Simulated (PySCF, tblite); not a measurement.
# C3H11Ge2NS: geometry, infrared bands and NMR shifts

Aim: predict the infrared bands and NMR shifts of C3H11Ge2NS (`C=[CH][GeH2][CH2][Ge@@H]([NH2])[SH]`).

The runs use tblite 0.8.0 and PySCF 2.14.0, with density-fitted response routines of our own; the level of theory stands in each step. All values are computed, except where a source is named. Atoms are numbered from 0 throughout.

### 1 Starting geometry

18 atoms, charge 0, multiplicity 1; geometry from: force field or distance geometry start.

Bonds of the start (Å): C0–C1 1.34, C1–Ge2 1.90, Ge2–C3 1.95, C3–Ge4 1.95, Ge4–N5 1.88, Ge4–S6 2.23, C0–H7 1.09, C0–H8 1.08, C1–H9 1.09, Ge2–H10 1.53, Ge2–H11 1.56, C3–H12 1.10, C3–H13 1.12, Ge4–H14 1.56, N5–H15 1.05, N5–H16 1.05, S6–H17 1.40.

### 2 Optimising the geometry with GFN2-xTB

The job: settings as JSON, then the geometry in Å.

```
{"job": {"kind": "relax", "xc": "GFN2-xTB", "basis": "xTB"}, "charge": 0, "multiplicity": 1}
C      3.771100    -0.496700    -0.599700
C      2.503400    -0.745600    -0.248000
Ge     1.081400     0.500600    -0.445200
C     -0.567700    -0.459000    -0.848800
Ge    -2.026600     0.160000     0.286000
N     -2.871400     1.563700    -0.631000
S     -3.447500    -1.542000     0.475800
H      4.024100     0.469900    -1.033200
H      4.580700    -1.208200    -0.478200
H      2.277400    -1.714400     0.200500
H      0.971900     1.300500     0.852400
H      1.411900     1.456200    -1.633600
H     -0.802200    -0.279500    -1.908100
H     -0.384000    -1.547400    -0.676100
H     -1.543600     0.665400     1.677500
H     -3.575000     2.015700    -0.000900
H     -2.198900     2.300400    -0.948300
H     -3.213600    -2.433300    -0.582200
```

Run with:

```sh
$ OMP_NUM_THREADS=1 python probes_run.py task.json out
```

This one command runs all jobs of the session in turn.

**Question.** This job is followed by: GFN2-xTB harmonic vibrations, gas phase; GIAO PBE0/pcSseg-1 NMR shielding, non-relativistic, gas phase. What will the session give for the following? strongest single infrared mode (GFN2-xTB); zero-point energy (GFN2-xTB); ¹³C shifts against TMS (PBE0/pcSseg-1); ¹H shifts against TMS (PBE0/pcSseg-1, means over atoms taken as alike); ⁷³Ge shifts against GeMe4 (PBE0/pcSseg-1); ¹⁵N shifts against NH3 (PBE0/pcSseg-1); ³³S shifts against CS2 (PBE0/pcSseg-1).

The runs gave:

| quantity | value |
| --- | --- |
| strongest single infrared mode (GFN2-xTB) | 1992 cm⁻¹, 492 km/mol |
| zero-point energy (GFN2-xTB) | 76.4 kcal/mol |
| ¹³C shifts against TMS (PBE0/pcSseg-1) | 142.7, 141.5, 6.2 ppm |
| ¹H shifts against TMS (PBE0/pcSseg-1, means over atoms taken as alike) | 6.48, 6.45, 6.17, 5.85, 4.23, 4.03, 0.58, 0.42, 0.21, 0.18 ppm |
| ⁷³Ge shifts against GeMe4 (PBE0/pcSseg-1) | 41, -144 ppm |
| ¹⁵N shifts against NH3 (PBE0/pcSseg-1) | 22.0 ppm |
| ³³S shifts against CS2 (PBE0/pcSseg-1) | -213 ppm |

Relaxing lowered the energy by 0.513 eV in 196 steps; the close pair that moved most is S6–H17, from 1.403 to 1.324 Å. No mode is imaginary among the 48: a minimum at this level. The strongest single mode, at 1992 cm⁻¹, moves mainly H11. Unscaled tight-binding wavenumbers are off by several per cent, some by more. Its intensities can rank the bands wrongly. C1 (alkene CH) lies farthest downfield among carbon, at 142.7 ppm; an sp2 carbon of a C=C bond. The most deshielded hydrogen is H9 (hydrogen on an alkene CH), at 6.48 ppm: olefinic region. Spin-orbit coupling is left out, which matters for shieldings and couplings at and beside the heavy atoms.

Wall time with 18 atoms in the input: PBE0/pcSseg-1 NMR shielding in PySCF, 98 s, on one thread of Arm Neoverse N1. Time covers all that its run computed. The hosts were shared with other jobs.
